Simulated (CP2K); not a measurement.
# GFN1-xTB run of CH6O2Si (SMILES C[SiH](O)O)

Aim: the energy change on altering one bond length of CH6O2Si at GFN1-xTB, from 2 runs. 

The results are computed with CP2K 2026.2.

2 further runs of the same task are left out: 2 set aside as unsound or not needed.

### 1 The molecule

The species is CH6O2Si (10 atoms), meant as a singlet with charge 0. SMILES: `C[SiH](O)O`. Geometry: relaxed at PBE0-D4/def2-TZVP. This is one conformer, not always the lowest.

Bond lengths: C1–Si2 1.852 Å, Si2–O3 1.647 Å, Si2–O4 1.646 Å, C1–H5 1.093 Å, C1–H6 1.093 Å, C1–H7 1.092 Å, Si2–H8 1.484 Å, O3–H9 0.958 Å, O4–H10 0.958 Å. Some angles: C1–Si2–O3 105.2°, C1–Si2–O4 112.8°, O3–Si2–O4 112.2°, C1–Si2–H8 113.0°, O3–Si2–H8 110.8°, O4–Si2–H8 103.1°, Si2–C1–H5 111.0°, Si2–C1–H6 110.6°, Si2–C1–H7 110.8°, Si2–O3–H9 117.2°.

### 2 A single-point energy at GFN1-xTB

Input file run.inp:

```
&global
  project_name run
  run_type ENERGY
  print_level MEDIUM
&end global

&force_eval
  method QUICKSTEP
  &dft
    charge 0
    multiplicity 1
    &qs
      method XTB
      eps_default 1.0E-10
      &xtb
        gfn_type 1
        check_atomic_charges F
      &end xtb
    &end qs
    &poisson
      periodic NONE
      poisson_solver ANALYTIC
    &end poisson
    &scf
      scf_guess ATOMIC
      eps_scf 1.0E-07
      max_scf 80
      added_mos 4
      &diagonalization
        algorithm STANDARD
      &end diagonalization
      &mixing
        method DIRECT_P_MIXING
        alpha 0.4
      &end mixing
      &smear ON
        method FERMI_DIRAC
        electronic_temperature [K] 300
      &end smear
    &end scf
    &print
      &moments
        periodic F
        reference COM
        max_moment 1
      &end moments
      &mo ON
        energies T
        occupation_numbers T
        ndigits 6
        &each
          qs_scf 0
        &end each
        add_last NUMERIC
      &end mo
      &hirshfeld OFF
      &end hirshfeld
    &end print
  &end dft
  &subsys
    &cell
      abc [angstrom] 19.4 18.7 19.3
      periodic NONE
    &end cell
    &coord
      C     -1.293000     0.347800    -0.146400
      Si     0.517500     0.180000     0.206800
      O      0.650400    -1.156000     1.160800
      O      1.425000     0.058500    -1.161600
      H     -1.681100    -0.549800    -0.635600
      H     -1.853400     0.489100     0.780800
      H     -1.484400     1.203800    -0.797400
      H      1.088600     1.369900     0.884700
      H      1.521500    -1.366900     1.499800
      H      1.192100    -0.627600    -1.788900
    &end coord
    &topology
      &center_coordinates
      &end center_coordinates
    &end topology
  &end subsys
&end force_eval
```

Command:

```console
$ OMP_NUM_THREADS=1 cp2k.psmp -i run.inp > run.out 2>&1
```

Log:

```text
CP2K| version string:                                       CP2K version 2026.2
[...]
 GLOBAL| Method name                                                        CP2K
[...]
 GLOBAL| Run type                                                         ENERGY
[...]
                             - Atoms:                                         10
[...]
                             - Spherical basis functions:                     33
[...]
 Number of electrons:                                                         26
[...]
     1 P_Mix/Diag. 0.40E+00    0.0     0.71135109       -16.5745090957 -1.66E+01
[...]
    15 DIIS/Diag.  0.94E-07    0.0     0.00000007       -16.7517121754 -7.11E-15
  *** SCF run converged in    15 steps ***
[...]
  Fermi energy:                                                -0.16944429178932
[...]
 TB_DIPOLE| Moment [Debye]          0.33475018      -0.77879786      -0.27642618
 TB_DIPOLE| Derivative [a.u.]       0.00000000       0.00000000       0.00000000
[...]
 ENERGY| Total FORCE_EVAL ( QS ) energy [hartree]            -16.751712175384863
[...]
```

Wall time 0.36 s (1 thread of Arm Neoverse V1, shared host).

### 3 The distorted shape, same level

Input file qs.inp:

```
&GLOBAL
  PROJECT_NAME qs
  RUN_TYPE ENERGY
  PRINT_LEVEL MEDIUM
&END GLOBAL

&FORCE_EVAL
  METHOD Quickstep
  &DFT
    &QS
      METHOD XTB
      EPS_DEFAULT 1.0E-10
      &XTB
        GFN_TYPE 1
        CHECK_ATOMIC_CHARGES F
      &END XTB
    &END QS
    &POISSON
      PERIODIC NONE
      POISSON_SOLVER ANALYTIC
    &END POISSON
    &SCF
      SCF_GUESS ATOMIC
      EPS_SCF 1.0E-07
      MAX_SCF 80
      ADDED_MOS 4
      &DIAGONALIZATION
        ALGORITHM STANDARD
      &END DIAGONALIZATION
      &MIXING
        METHOD DIRECT_P_MIXING
        ALPHA 0.4
      &END MIXING
      &SMEAR ON
        METHOD FERMI_DIRAC
        ELECTRONIC_TEMPERATURE [K] 300
      &END SMEAR
    &END SCF
    &PRINT
      &MOMENTS
        PERIODIC F
        REFERENCE COM
        MAX_MOMENT 1
      &END MOMENTS
      &MO ON
        ENERGIES T
        OCCUPATION_NUMBERS T
        NDIGITS 6
        &EACH
          QS_SCF 0
        &END EACH
        ADD_LAST NUMERIC
      &END MO
      &HIRSHFELD OFF
      &END HIRSHFELD
    &END PRINT
  &END DFT
  &SUBSYS
    &CELL
      ABC 19.5 18.7 19.3
      PERIODIC NONE
    &END CELL
    &COORD
      C     -1.208918     0.326600    -0.285516
      Si     0.601582     0.158800     0.067684
      O      0.734482    -1.177200     1.021684
      O      1.509082     0.037300    -1.300716
      H     -1.597018    -0.571000    -0.774716
      H     -1.853400     0.489100     0.780800
      H     -1.400318     1.182600    -0.936516
      H      1.172682     1.348700     0.745584
      H      1.605582    -1.388100     1.360684
      H      1.276182    -0.648800    -1.928016
    &END COORD
    &TOPOLOGY
      &CENTER_COORDINATES
      &END CENTER_COORDINATES
    &END TOPOLOGY
  &END SUBSYS
&END FORCE_EVAL
```

Command:

```console
$ OMP_NUM_THREADS=1 cp2k.psmp -i qs.inp > qs.out 2>&1
```

Log:

```text
CP2K| version string:                                       CP2K version 2026.2
[...]
 GLOBAL| Method name                                                        CP2K
[...]
 GLOBAL| Run type                                                         ENERGY
[...]
                             - Atoms:                                         10
[...]
                             - Spherical basis functions:                     33
[...]
 Number of electrons:                                                         26
[...]
     1 P_Mix/Diag. 0.40E+00    0.0     0.70456933       -16.5646764269 -1.66E+01
[...]
    15 DIIS/Diag.  0.23E-06    0.0     0.00000009       -16.7405853300 -6.04E-14
  *** SCF run converged in    15 steps ***
[...]
  Fermi energy:                                                -0.17029750749048
[...]
 TB_DIPOLE| Moment [Debye]          0.35347900      -0.78350960      -0.33338285
 TB_DIPOLE| Derivative [a.u.]       0.00000000       0.00000000       0.00000000
[...]
 ENERGY| Total FORCE_EVAL ( QS ) energy [hartree]            -16.740585329960272
[...]
```

Wall time 0.34 s (1 thread of Arm Neoverse V1, shared host).

### 4 Outcome

At GFN1-xTB:

```
                                                         quantity         value
                                        first shape: total energy  -16.75171 Eh
           first shape: dipole moment (from atomic charges alone)        0.89 D
                                         first shape: HOMO energy     -11.46 eV
                                         first shape: LUMO energy      -3.71 eV
                                       first shape: HOMO–LUMO gap       7.74 eV
                                   first shape: dispersion energy  -7.01 kJ/mol
                                    distorted shape: total energy  -16.74059 Eh
       distorted shape: dipole moment (from atomic charges alone)        0.92 D
                                     distorted shape: HOMO energy     -11.48 eV
                                     distorted shape: LUMO energy      -3.74 eV
                                   distorted shape: HOMO–LUMO gap       7.74 eV
                               distorted shape: dispersion energy  -7.01 kJ/mol
energy change with the C1–H6 bond stretched from 1.093 to 1.257 Å      0.303 eV
```

What this shows: With the C1–H6 bond stretched from 1.093 to 1.257 Å the energy rises by 0.30 eV (7.0 kcal/mol). The first shape isn't relaxed at this level, so the change isn't measured from a minimum. The dipole (first shape) comes from point charges on the atoms alone, without atomic dipoles, so it is partial. The dipole (distorted shape) comes from point charges on the atoms alone, without atomic dipoles, so it is partial.
